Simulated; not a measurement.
# Ir5Rh: from a guess to a relaxed structure, part 3 of 4

The task: take a trial cell of Ir5Rh to zero force and stress.

DFT PBE, scalar-relativistic, plane waves, PAW. The steps go on from the part before.

**5. Final relaxation**

The end of the coarse run is made exact in the group found at a tolerance of 0.06 Å and reduced to its primitive cell.

Input file input.yaml:

```yaml
crystal:
  lattice:
    - [2.7429323867, 0.0, 0.0]
    - [0.0, 2.7429323867, 0.0]
    - [0.0, 0.0, 11.4931665713]
  atoms:
    - { symbol: Ir, position: [0.0, 0.0, 0.6672267247] }
    - { symbol: Ir, position: [0.0, 0.0, 0.3327732753] }
    - { symbol: Ir, position: [0.5, 0.5, 0.1678838266] }
    - { symbol: Ir, position: [0.0, 0.0, 0.0] }
    - { symbol: Ir, position: [0.5, 0.5, 0.8321161734] }
    - { symbol: Rh, position: [0.5, 0.5, 0.5] }
basis:
  ecutwfc: 420
kpoints:
  mp_grid: { grid: [14, 14, 4] }
hamiltonian:
  xc: pbe
scf:
  occupations: { method: gaussian, width: 0.1 }
output:
  forces: true
  stress: true
  eigenvalues: true
  write_density: true
  write_potential: true
  elf: true
  volumetric_format: npy
relax:
  adjacent_minimum: "off"
  f_tol: 0.01
  max_steps: 80
  cell: { stress_tol: 0.05 }
```

Started as:

```console
> dft run input.yaml --threads 1 --pin off --max-ram 2560MiB --backend cpu --events-out ev --progress --plain --runs-dir out
```

Output:

```text
Warning: RAYON_NUM_THREADS=1 ignored (pool sized by the plan → 1); use --threads N
Engine: dft, x86_64-unknown-linux-gnu
Pseudopotentials: kind: paw
Pseudopotential: Ir, paw, valence charge 17, recommended cutoff 420 eV (normal), Ir.paw
Pseudopotential: Rh, paw, valence charge 17, recommended cutoff 420 eV (normal), Rh.paw
Functional definition: PBE
  parameter kappa = 0.804
  parameter beta = 0.06672455060314922
  exchange = pbe_x(kappa = kappa, mu = beta*pi^2/3)
  correlation = pbe_c(beta = beta)
Crystal: 6 atoms, lattice volume = 86.471 Å³
Basis set: ecut = 420 eV, 1723 PW (Γ), exchange–correlation on 40×40×160 points (8 copies of the dense FFT grid, shifted against one another)
Bands: 62, of which v1, the nominal top of the filled ones, is band 51 counted from 1 (50 counted from 0)
Symmetry: 16 space group operations
Space group: P4/mmm (ITA 123), of the structure as read, at distance tolerance 4.4e-5 Å
k-points: 108 of 784
Non-local potential: Ir, projectors of the file, l = 0: 3, l = 1: 2, l = 2: 2, l = 3: 1
Non-local potential: Rh, projectors of the file, l = 0: 3, l = 1: 2, l = 2: 2, l = 3: 1
PAW form: soft (Blöchl's): semilocal exchange-correlation on the pseudo side does not see the compensation charge
PAW one-centre angular grid: Ir, 590 points (default); XC on 64 Gauss nodes
PAW one-centre angular grid: Rh, 590 points (default); XC on 64 Gauss nodes
Initial density: superposition of atomic densities (neutral atoms: chi_scale 0, normalization atom), corrected by the library's trained network
Initial wavefunctions: pseudopotential atomic-orbital guess
Functional: x = pbe(κ = 0.804, μ = 0.2195149727645171), c = pbe(β = 0.06672455060314922)
SCF iter   1: F=—  HF=-66079.465869 eV  |F-HF|=—  |Δ(HF+E_count)|=         —  Δρ=5.59e-3  dr2=4.75e-2  ethr=1.77e-3  ⟨swp⟩=5.4  Hψ=21222  notcnv=0  defer=62
preconditioner: auto → Kerker (q_TF=auto, 2.804 Å⁻¹)  [metal: Δε(μ)=0.005 eV  Ē_g=7.138 eV  σ=0.100 eV  W_gap=0.03  n_scr=30 (ndim 8)  ℏωp=29.3 eV  f_vac=0.000  D(μ)=6.43/eV (n_scr^D=84)]
SCF iter   2: F=—  HF=-66079.471512 eV  |F-HF|=—  |Δ(HF+E_count)|=   5.64e-3  Δρ=3.02e-3  dr2=1.58e-2  ethr=4.65e-5  ⟨swp⟩=1.7  Hψ=8299  notcnv=0  defer=67
SCF iter   3: F=—  HF=-66079.472569 eV  |F-HF|=—  |Δ(HF+E_count)|=   1.06e-3  Δρ=3.49e-4  dr2=6.78e-4  ethr=1.55e-5  ⟨swp⟩=1.1  Hψ=6275  notcnv=0  defer=67
SCF iter   4: F=—  HF=-66079.472522 eV  |F-HF|=—  |Δ(HF+E_count)|=   4.74e-5  Δρ=1.37e-4  dr2=6.14e-5  ethr=6.64e-7  ⟨swp⟩=1.2  Hψ=6416  notcnv=0  defer=67
SCF iter   5: F=—  HF=-66079.472546 eV  |F-HF|=—  |Δ(HF+E_count)|=   2.45e-5  Δρ=3.36e-5  dr2=3.22e-6  ethr=6.02e-8  ⟨swp⟩=2.1  Hψ=8381  notcnv=0  defer=67
SCF iter   6: F=—  HF=-66079.472546 eV  |F-HF|=—  |Δ(HF+E_count)|=   5.02e-8  Δρ=7.21e-6  dr2=1.36e-7  ethr=3.16e-9  ⟨swp⟩=1.3  Hψ=6354  notcnv=0  defer=67
SCF iter   7: F=-66079.472546 eV  HF=-66079.472546 eV  |F-HF|=2.39e-8  |Δ(HF+E_count)|=   5.38e-9  Δρ=2.19e-6  dr2=2.59e-8  ethr=9.80e-11  ⟨swp⟩=11.5  Hψ=38889  notcnv=0
SCF 1 converged in 7 iterations: F = -66079.472546 eV  dr2 = 2.59e-8
relax step   1: F+E_penalty+E_count = -66079.47254620 eV  Δ(F+E_penalty+E_count) = +0.000e0 eV  max|allowed force component| = 4.418e-2 eV/Å  Δτ_max = 0.0000 Å  P = +0.286 GPa  Ω = 86.471 Å³  (7 SCF iters, dr2 threshold 1.00e-7 eV, accepted)
Crystal: 6 atoms, lattice volume = 86.626 Å³
Basis set: ecut = 420 eV, 1739 PW (Γ), exchange–correlation on 40×40×160 points (8 copies of the dense FFT grid, shifted against one another)
Initial density: handed on by an earlier stage of this run
Initial wavefunctions: those handed on with the density
iter 1 solved again at ethr=4.62e-6 eV; its pass at ethr=3.10e-3 eV (dr2=4.71e-3 eV) is discarded
SCF iter   1: F=—  HF=-66079.461604 eV  |F-HF|=—  |Δ(HF+E_count)|=         —  Δρ=2.21e-3  dr2=4.81e-3  ethr=4.62e-6  ⟨swp⟩=2.2  Hψ=30874  notcnv=0
preconditioner: auto → Kerker (q_TF=auto, 2.804 Å⁻¹)  [metal: Δε(μ)=0.010 eV  Ē_g=7.122 eV  σ=0.100 eV  W_gap=0.05  n_scr=30 (ndim 8)  ℏωp=29.3 eV  f_vac=0.000  D(μ)=6.41/eV (n_scr^D=84)]
SCF iter   2: F=—  HF=-66079.461548 eV  |F-HF|=—  |Δ(HF+E_count)|=   5.54e-5  Δρ=1.20e-3  dr2=1.71e-3  ethr=4.62e-6  ⟨swp⟩=1.0  Hψ=6696  notcnv=0
SCF iter   3: F=—  HF=-66079.461494 eV  |F-HF|=—  |Δ(HF+E_count)|=   5.42e-5  Δρ=1.19e-4  dr2=9.61e-5  ethr=1.68e-6  ⟨swp⟩=1.0  Hψ=6696  notcnv=0
SCF iter   4: F=—  HF=-66079.461503 eV  |F-HF|=—  |Δ(HF+E_count)|=   8.74e-6  Δρ=5.15e-5  dr2=1.10e-5  ethr=9.43e-8  ⟨swp⟩=1.0  Hψ=6700  notcnv=0
SCF iter   5: F=—  HF=-66079.461502 eV  |F-HF|=—  |Δ(HF+E_count)|=   6.06e-7  Δρ=1.58e-5  dr2=6.22e-7  ethr=1.08e-8  ⟨swp⟩=1.4  Hψ=6958  notcnv=0
SCF iter   6: F=-66079.461502 eV  HF=-66079.461502 eV  |F-HF|=3.23e-8  |Δ(HF+E_count)|=   1.34e-8  Δρ=4.38e-6  dr2=4.02e-8  ethr=5.88e-10  ⟨swp⟩=8.0  Hψ=36228  notcnv=0
SCF 2 converged in 6 iterations: F = -66079.461502 eV  dr2 = 4.02e-8
relax step   2: F+E_penalty+E_count = -66079.46150232 eV  Δ(F+E_penalty+E_count) = +1.104e-2 eV  max|allowed force component| = 9.666e-2 eV/Å  Δτ_max = 0.0051 Å  P = -0.319 GPa  Ω = 86.626 Å³  energy of the carried Pulay correction = -8.430e-5 eV  (6 SCF iters, dr2 threshold 6.00e-7 eV, rejected (line search))
Crystal: 6 atoms, lattice volume = 86.566 Å³
Basis set: ecut = 420 eV, 1707 PW (Γ), exchange–correlation on 40×40×160 points (8 copies of the dense FFT grid, shifted against one another)
iter 1 solved again at ethr=1.30e-6 eV; its pass at ethr=3.10e-3 eV (dr2=1.32e-3 eV) is discarded
SCF iter   1: F=—  HF=-66079.481238 eV  |F-HF|=—  |Δ(HF+E_count)|=         —  Δρ=1.32e-3  dr2=1.51e-3  ethr=1.30e-6  ⟨swp⟩=2.0  Hψ=32580  notcnv=0
preconditioner: auto → Kerker (q_TF=auto, 2.804 Å⁻¹)  [metal: Δε(μ)=0.004 eV  Ē_g=7.130 eV  σ=0.100 eV  W_gap=0.02  n_scr=30 (ndim 8)  ℏωp=29.3 eV  f_vac=0.000  D(μ)=6.54/eV (n_scr^D=84)]
SCF iter   2: F=—  HF=-66079.481219 eV  |F-HF|=—  |Δ(HF+E_count)|=   1.88e-5  Δρ=7.25e-4  dr2=5.70e-4  ethr=1.30e-6  ⟨swp⟩=1.0  Hψ=6696  notcnv=0
SCF iter   3: F=—  HF=-66079.481202 eV  |F-HF|=—  |Δ(HF+E_count)|=   1.79e-5  Δρ=7.29e-5  dr2=3.54e-5  ethr=5.59e-7  ⟨swp⟩=1.0  Hψ=6697  notcnv=0
SCF iter   4: F=—  HF=-66079.481223 eV  |F-HF|=—  |Δ(HF+E_count)|=   2.10e-5  Δρ=2.74e-5  dr2=3.36e-6  ethr=3.47e-8  ⟨swp⟩=1.1  Hψ=6706  notcnv=0
SCF iter   5: F=—  HF=-66079.481225 eV  |F-HF|=—  |Δ(HF+E_count)|=   2.33e-6  Δρ=7.72e-6  dr2=1.55e-7  ethr=3.29e-9  ⟨swp⟩=1.3  Hψ=6866  notcnv=0
SCF iter   6: F=—  HF=-66079.481225 eV  |F-HF|=—  |Δ(HF+E_count)|=  2.18e-10  Δρ=2.10e-6  dr2=7.00e-9  ethr=1.52e-10  ⟨swp⟩=1.4  Hψ=6803  notcnv=0
SCF iter   7: F=—  HF=-66079.481225 eV  |F-HF|=—  |Δ(HF+E_count)|=  3.35e-10  Δρ=7.74e-7  dr2=8.17e-10  ethr=6.87e-12  ⟨swp⟩=2.1  Hψ=8388  notcnv=0
SCF iter   8: F=-66079.481225 eV  HF=-66079.481225 eV  |F-HF|=2.91e-11  |Δ(HF+E_count)|=  5.82e-11  Δρ=3.13e-7  dr2=3.25e-11  ethr=1.00e-12  ⟨swp⟩=5.0  Hψ=30632  notcnv=0
SCF 3 converged in 8 iterations: F = -66079.481225 eV  dr2 = 3.25e-11
relax step   3: F+E_penalty+E_count = -66079.48122486 eV  Δ(F+E_penalty+E_count) = -8.679e-3 eV  max|allowed force component| = 4.254e-3 eV/Å  Δτ_max = 0.0009 Å  P = -0.111 GPa  Ω = 86.566 Å³  energy of the carried Pulay correction = -5.146e-5 eV  (8 SCF iters, accepted)
Crystal: 6 atoms, lattice volume = 86.536 Å³
iter 1 solved again at ethr=1.43e-8 eV; its pass at ethr=3.10e-3 eV (dr2=1.45e-5 eV) is discarded
SCF iter   1: F=—  HF=-66079.481229 eV  |F-HF|=—  |Δ(HF+E_count)|=         —  Δρ=7.34e-5  dr2=1.46e-5  ethr=1.43e-8  ⟨swp⟩=2.1  Hψ=24673  notcnv=0
preconditioner: auto → Kerker (q_TF=auto, 2.804 Å⁻¹)  [metal: Δε(μ)=0.007 eV  Ē_g=7.133 eV  σ=0.100 eV  W_gap=0.04  n_scr=30 (ndim 8)  ℏωp=29.3 eV  f_vac=0.000  D(μ)=6.53/eV (n_scr^D=84)]
SCF iter   2: F=—  HF=-66079.481252 eV  |F-HF|=—  |Δ(HF+E_count)|=   2.33e-5  Δρ=3.36e-5  dr2=3.65e-6  ethr=1.43e-8  ⟨swp⟩=1.0  Hψ=6696  notcnv=0
SCF iter   3: F=—  HF=-66079.481252 eV  |F-HF|=—  |Δ(HF+E_count)|=   1.26e-7  Δρ=4.84e-6  dr2=1.28e-7  ethr=3.58e-9  ⟨swp⟩=1.0  Hψ=6696  notcnv=0
iter 4 did not close the SCF: its close was put off for the readings that it lacked (scf_convergence_deferred on its scf_iter line)
SCF iter   4: F=-66079.481252 eV  HF=-66079.481252 eV  |F-HF|=9.40e-9  |Δ(HF+E_count)|=   5.73e-9  Δρ=9.93e-7  dr2=9.83e-9  ethr=1.26e-10  ⟨swp⟩=1.0  Hψ=6697  notcnv=0
iter 5 did not close the SCF: its close was put off for the readings that it lacked (scf_convergence_deferred on its scf_iter line)
SCF iter   5: F=-66079.481252 eV  HF=-66079.481252 eV  |F-HF|=1.00e-9  |Δ(HF+E_count)|=  3.93e-10  Δρ=3.60e-7  dr2=1.03e-9  ethr=9.63e-12  ⟨swp⟩=1.1  Hψ=6706  notcnv=0
SCF iter   6: F=-66079.481252 eV  HF=-66079.481252 eV  |F-HF|=1.46e-11  |Δ(HF+E_count)|=  4.37e-11  Δρ=1.13e-7  dr2=1.31e-11  ethr=1.01e-12  ⟨swp⟩=4.8  Hψ=27897  notcnv=0
SCF 4 converged in 6 iterations: F = -66079.481252 eV  dr2 = 1.31e-11
relax step   4: F+E_penalty+E_count = -66079.48125230 eV  Δ(F+E_penalty+E_count) = -2.745e-5 eV  max|allowed force component| = 1.414e-3 eV/Å  Δτ_max = 0.0003 Å  P = -0.002 GPa  Ω = 86.536 Å³  energy of the carried Pulay correction = -3.553e-5 eV  (6 SCF iters, accepted)
Initial wavefunctions: pseudopotential atomic-orbital guess (no wavefunctions were taken with the density)
iter 1 solved again at ethr=4.29e-8 eV; its pass at ethr=3.10e-3 eV (dr2=4.38e-5 eV) is discarded
SCF iter   1: F=—  HF=-66079.481259 eV  |F-HF|=—  |Δ(HF+E_count)|=         —  Δρ=3.22e-5  dr2=1.09e-7  ethr=4.29e-8  ⟨swp⟩=3.5  Hψ=37493  notcnv=0
SCF iter   2: F=—  HF=-66079.481285 eV  |F-HF|=—  |Δ(HF+E_count)|=   2.61e-5  Δρ=1.57e-5  dr2=2.31e-8  ethr=1.07e-10  ⟨swp⟩=2.1  Hψ=11624  notcnv=0
SCF iter   3: F=—  HF=-66079.481285 eV  |F-HF|=—  |Δ(HF+E_count)|=   1.23e-7  Δρ=1.98e-6  dr2=8.47e-10  ethr=2.26e-11  ⟨swp⟩=2.7  Hψ=11719  notcnv=0
iter 4 did not close the SCF: its close was put off for the readings that it lacked (scf_convergence_deferred on its scf_iter line)
SCF iter   4: F=-66079.481285 eV  HF=-66079.481285 eV  |F-HF|=5.82e-11  |Δ(HF+E_count)|=   1.40e-9  Δρ=2.58e-7  dr2=5.90e-11  ethr=1.00e-12  ⟨swp⟩=2.3  Hψ=9601  notcnv=0
iter 5 did not close the SCF: its close was put off for the readings that it lacked (scf_convergence_deferred on its scf_iter line)
SCF iter   5: F=-66079.481285 eV  HF=-66079.481285 eV  |F-HF|=0.00e0  |Δ(HF+E_count)|=    0.00e0  Δρ=9.00e-8  dr2=5.25e-12  ethr=1.00e-12  ⟨swp⟩=1.0  Hψ=6696  notcnv=0
iter 6 did not close the SCF: its close was put off for the readings that it lacked (scf_convergence_deferred on its scf_iter line)
SCF iter   6: F=-66079.481285 eV  HF=-66079.481285 eV  |F-HF|=4.37e-11  |Δ(HF+E_count)|=  2.91e-11  Δρ=1.46e-8  dr2=9.11e-13  ethr=1.00e-12  ⟨swp⟩=1.0  Hψ=6696  notcnv=0
iter 7 did not close the SCF: its close was put off for the readings that it lacked (scf_convergence_deferred on its scf_iter line)
SCF iter   7: F=-66079.481285 eV  HF=-66079.481285 eV  |F-HF|=1.46e-11  |Δ(HF+E_count)|=  1.46e-11  Δρ=6.71e-9  dr2=2.04e-13  ethr=1.00e-12  ⟨swp⟩=1.0  Hψ=6696  notcnv=0
SCF iter   8: F=-66079.481285 eV  HF=-66079.481285 eV  |F-HF|=0.00e0  |Δ(HF+E_count)|=  1.46e-11  Δρ=1.51e-9  dr2=5.94e-15  ethr=1.00e-12  ⟨swp⟩=2.2  Hψ=18901  notcnv=0
SCF 5 converged in 8 iterations: F = -66079.481285 eV  dr2 = 5.94e-15
relax step   5: F+E_penalty+E_count = -66079.48128508 eV  Δ(F+E_penalty+E_count) = -3.277e-5 eV  max|allowed force component| = 1.422e-3 eV/Å  Δτ_max = 0.0000 Å  P = -0.003 GPa  Ω = 86.536 Å³  stress off target by 8.66e-3 GPa  SCF on the basis re-selected at this cell (its energy is not comparable with the rows above)  (8 SCF iters)
basis re-selected at this cell: Δ(F+E_penalty+E_count) = -3.277e-5 eV, ΔP = -0.001 GPa vs the last step (what re-selecting the basis moved, of the pressure what is left beyond the Pulay correction that the steps carried, after the strain that the cell walked since its last selection, with what the two solves' SCF thresholds leave and, on support functions, any second-order correction that the steps lacked; it is no measure of the basis error at this ecutwfc). This SCF's stress stands 8.66e-3 GPa from its target on what of the cell is left free (relax.cell.stress_tol is 5.00e-2 GPa) and its largest allowed force component is 1.42e-3 eV/Å (relax.f_tol is 1.00e-2 eV/Å): within both
SCF converged after 8 iterations
Free energy (F): -66079.481285 eV
Harris-Foulkes:  -66079.481285 eV  (|F-HF|=0.00e0)
Internal energy: -66079.448634 eV  (E = F + TS)
E sigma→0 (E₀):  -66079.464959 eV
Entropy (-TS):   -0.032651 eV (-5.442 meV/atom)
Fermi energy:    24.470434 eV
--- Per-component energies (eV) ---
  E_band       = -562.965589
  E_kinetic    = 3684.583219
  E_local      = -7050.506931  (includes V_loc(G=0)·N_el)
  E_nonlocal   = 717.008843
  E_hartree    = 2646.796237
  E_xc         = -1560.921241
  E_vxc        = -1777.971745  (∫ρ·V_xc dr)
  E_paw        = -49703.380948  (= ΣΔE_a)
  E_vpaw       = -1429.672589  (= ΣTr[D̂ρ^β])
  E_aug_tail   = 0.001140  (compensation charges beyond the density's cutoff)
  E_ewald      = -14813.028953
  E_smearing   = -0.032651  (= −TS)
  E_closure    = 0.000000  (closes the sum)
  Σ components = -66079.481285   (vs F -66079.481285, Δ=0.00e0)
--- Forces (eV/Å), atoms counted from 1 ---
  atom   1  Ir     0.00000000     0.00000000    -0.00018076
  atom   2  Ir     0.00000000     0.00000000     0.00018076
  atom   3  Ir     0.00000000     0.00000000    -0.00142232
  atom   4  Ir    -0.00000000     0.00000000     0.00000000
  atom   5  Ir     0.00000000     0.00000000     0.00142232
  atom   6  Rh    -0.00000000    -0.00000000     0.00000000
  max |Σ_I F_I| component: 2.17e-19 eV/Å
--- Stress (GPa, compression-positive) ---
        0.000178       0.000000       0.000000
        0.000000       0.000178       0.000000
        0.000000       0.000000      -0.008657
  P = ⅓ Tr σ = -0.0028 GPa (-0.028 kbar)
--- Band table (eV; the first three rows and the last of 108) ---
  k-point 0: bands = ["-68.3206", "-68.3139", "-68.2082", "-68.1569", "-68.1567", "-54.3968", "-25.4515", "-25.3229", "-25.0812", "-25.0613", "-25.0613", "-25.0170", "-25.0170", "-24.9235", "-24.8666", "-24.8666", "-24.8382", "-24.8093", "-24.8093", "-24.7919", "-24.7919", "-22.2966", "-22.0911", "-22.0911", "13.8992", "15.1880", "15.9667", "16.9409", "17.2742", "17.5253", "18.0742", "18.2002", "18.5247", "19.8049", "20.0117", "20.8634", "20.8634", "20.9749", "21.6600", "21.6600", "21.8474", "21.8474", "22.2357", "22.2766", "22.6424", "22.8056", "23.3755", "23.3960", "23.7787", "23.8073", "23.9201", "23.9201", "24.1541", "24.1541", "24.6665", "24.8763", "25.3158", "25.8536", "25.8536", "26.4615", "35.0796", "36.1471"]
  k-point 1: bands = ["-68.3206", "-68.3139", "-68.2082", "-68.1569", "-68.1566", "-54.3968", "-25.4509", "-25.3247", "-25.0774", "-25.0612", "-25.0612", "-25.0172", "-25.0172", "-24.9287", "-24.8661", "-24.8661", "-24.8357", "-24.8104", "-24.8104", "-24.7912", "-24.7912", "-22.2966", "-22.0911", "-22.0911", "13.9596", "14.9216", "16.3116", "16.9556", "17.1819", "17.5496", "17.9694", "18.1561", "18.6984", "19.4989", "20.2822", "20.9100", "20.9100", "20.9171", "21.3847", "21.3847", "21.8994", "21.9587", "22.2235", "22.2235", "22.7128", "23.3018", "23.3752", "23.3752", "23.4034", "23.6180", "23.7990", "23.9939", "24.5226", "24.6937", "24.6937", "24.9989", "25.2832", "25.7035", "25.7035", "26.0316", "35.6355", "36.3921"]
  k-point 2: bands = ["-68.3206", "-68.3139", "-68.2082", "-68.1569", "-68.1566", "-54.3968", "-25.4503", "-25.3263", "-25.0735", "-25.0611", "-25.0611", "-25.0174", "-25.0174", "-24.9339", "-24.8657", "-24.8657", "-24.8334", "-24.8114", "-24.8114", "-24.7906", "-24.7906", "-22.2966", "-22.0911", "-22.0911", "14.0411", "14.7077", "16.6922", "16.9410", "17.0184", "17.5818", "17.8821", "18.1005", "18.9333", "19.2187", "20.4704", "20.8290", "20.9926", "20.9926", "21.2009", "21.2009", "21.7031", "21.7617", "22.7144", "22.7144", "22.8168", "22.8168", "23.0389", "23.0920", "23.4827", "23.4888", "24.1371", "24.3782", "24.9010", "25.1001", "25.1096", "25.1796", "25.1796", "25.2236", "25.3781", "25.3781", "36.9000", "36.9084"]
  k-point 107: bands = ["-68.2709", "-68.2709", "-68.1747", "-68.1199", "-68.1199", "-54.3357", "-25.4679", "-25.4679", "-25.3968", "-25.3968", "-25.2106", "-25.2106", "-25.1309", "-25.1309", "-25.1301", "-25.1270", "-25.0821", "-25.0821", "-25.0399", "-24.9623", "-24.9593", "-22.3822", "-22.3822", "-22.2480", "17.1187", "17.1935", "17.5014", "17.5766", "17.6841", "17.6841", "18.0580", "18.0580", "18.5644", "18.9851", "19.9265", "19.9265", "20.0712", "20.0712", "22.8583", "22.9043", "23.6537", "23.6537", "23.8592", "23.8592", "24.5718", "24.8260", "24.8429", "24.8836", "25.1840", "25.9178", "25.9203", "26.0078", "26.0688", "26.0711", "28.4638", "28.4638", "28.9031", "28.9031", "32.6504", "32.7405", "33.2668", "33.2668"]
--- Relaxed structure (4 steps of the walk, 3 accepted, 1 SCFs on fresh bases) ---
  F+E_penalty+E_count = -66079.48128508 eV   max|allowed force component| = 1.422e-3 eV/Å   (the final SCF, on the basis selected at the relaxed cell)
  cell:  # Å, volume = 86.5364 Å³
    - [2.732606197683598, 3.733209031090239e-36, 0.0]
    - [3.733209031090239e-36, 2.732606197683598, 0.0]
    - [0.0, 0.0, 11.58896932980983]
  atoms:
    - { symbol: Ir, position: [-1.057099601174179e-37, -5.7140518982388074e-39, 0.6671641073133734] }
    - { symbol: Ir, position: [-1.3999427150685076e-37, -5.7140518982388074e-39, 0.3328358926866266] }
    - { symbol: Ir, position: [0.5, 0.5, 0.16781165913864993] }
    - { symbol: Ir, position: [1.8570668669276113e-37, -5.7140518982388054e-39, 7.861208699965717e-22] }
    - { symbol: Ir, position: [0.5, 0.5, 0.8321883408613502] }
    - { symbol: Rh, position: [0.5, 0.5, 0.5] }
```

Wall time 83 s (1 thread of Intel Xeon 6975P-C (Granite Rapids), shared host); peak memory 0.71 GiB.

Step by step:

| step | E - E(step 1) (eV/cell) | largest force component (eV/Å) | pressure (GPa) | volume (Å³) |
| --- | --- | --- | --- | --- |
| 1 | 0.0000 | 0.0442 | 0.29 | 86.47 |
| 2 | 0.0110 | 0.0967 | -0.32 | 86.63 |
| 3 | -0.0087 | 0.0043 | -0.11 | 86.57 |
| 4 | -0.0087 | 0.0014 | 0.00 | 86.54 |
| 5 | -0.0087 | 0.0014 | 0.00 | 86.54 |

Step 1 is the start. Step 5 repeats the geometry before it on a plane-wave basis chosen anew for that cell, so its energy need not be comparable with the rows above. Step 2 was tried and not accepted.

|  | before | after | change |
| --- | --- | --- | --- |
| a (Å) | 2.743 | 2.733 | -0.4 % |
| b (Å) | 2.743 | 2.733 | -0.4 % |
| c (Å) | 11.493 | 11.589 | +0.8 % |
| volume (Å³/atom) | 14.41 | 14.42 | +0.1 % |
| shortest distance (Å) | 2.712 | 2.719 | +0.3 % |
| space group (0.01 Å) | P4/mmm | P4/mmm | same |

Forces and stress were held to the start's 16 operations: a distortion of lower symmetry was not tested.

Density in a lattice plane of the grid's cell (edges 2.73 and 11.59 Å, at 0.500 of the third edge), which holds Ir and Rh.

Ten even steps from '0' (0.17 e/Å³) to '9' (15.09 e/Å³):
```
000000
000100
004540
003530
000000
000000
000000
000000
001310
005950
001310
000000
000000
000000
000000
003530
004540
000100
000000
000000
```
Columns run along the first of these edges and rows up along the second, over one cell in 6 and 20 even steps from the bottom left corner. Atoms in the plane (fractional): Ir at (0.50, 0.17), Ir at (0.50, 0.83), Rh at (0.50, 0.50).

ELF in the same plane.

Ten even steps from ' ' (0.14) to '@' (0.77):
```
::::......::
::..--**--..
----%%==%%--
--::######::
::::::--::::
::::..  ..::
--::..  ..::
::::......::
....++%%++..
..--@@@@@@--
....++%%++..
::::......::
--::..  ..::
::::..  ..::
::::::--::::
--::######::
----%%==%%--
::..--**--..
::::......::
--::      ::
```
Columns run along the first of these edges and rows up along the second, over one cell in 6 and 20 even steps from the bottom left corner. Atoms in the plane (fractional): Ir at (0.50, 0.17), Ir at (0.50, 0.83), Rh at (0.50, 0.50).

Both are smooth fields of the valence electrons: close to the nuclei they are not physical.

(Continued in part 4 of 4.)
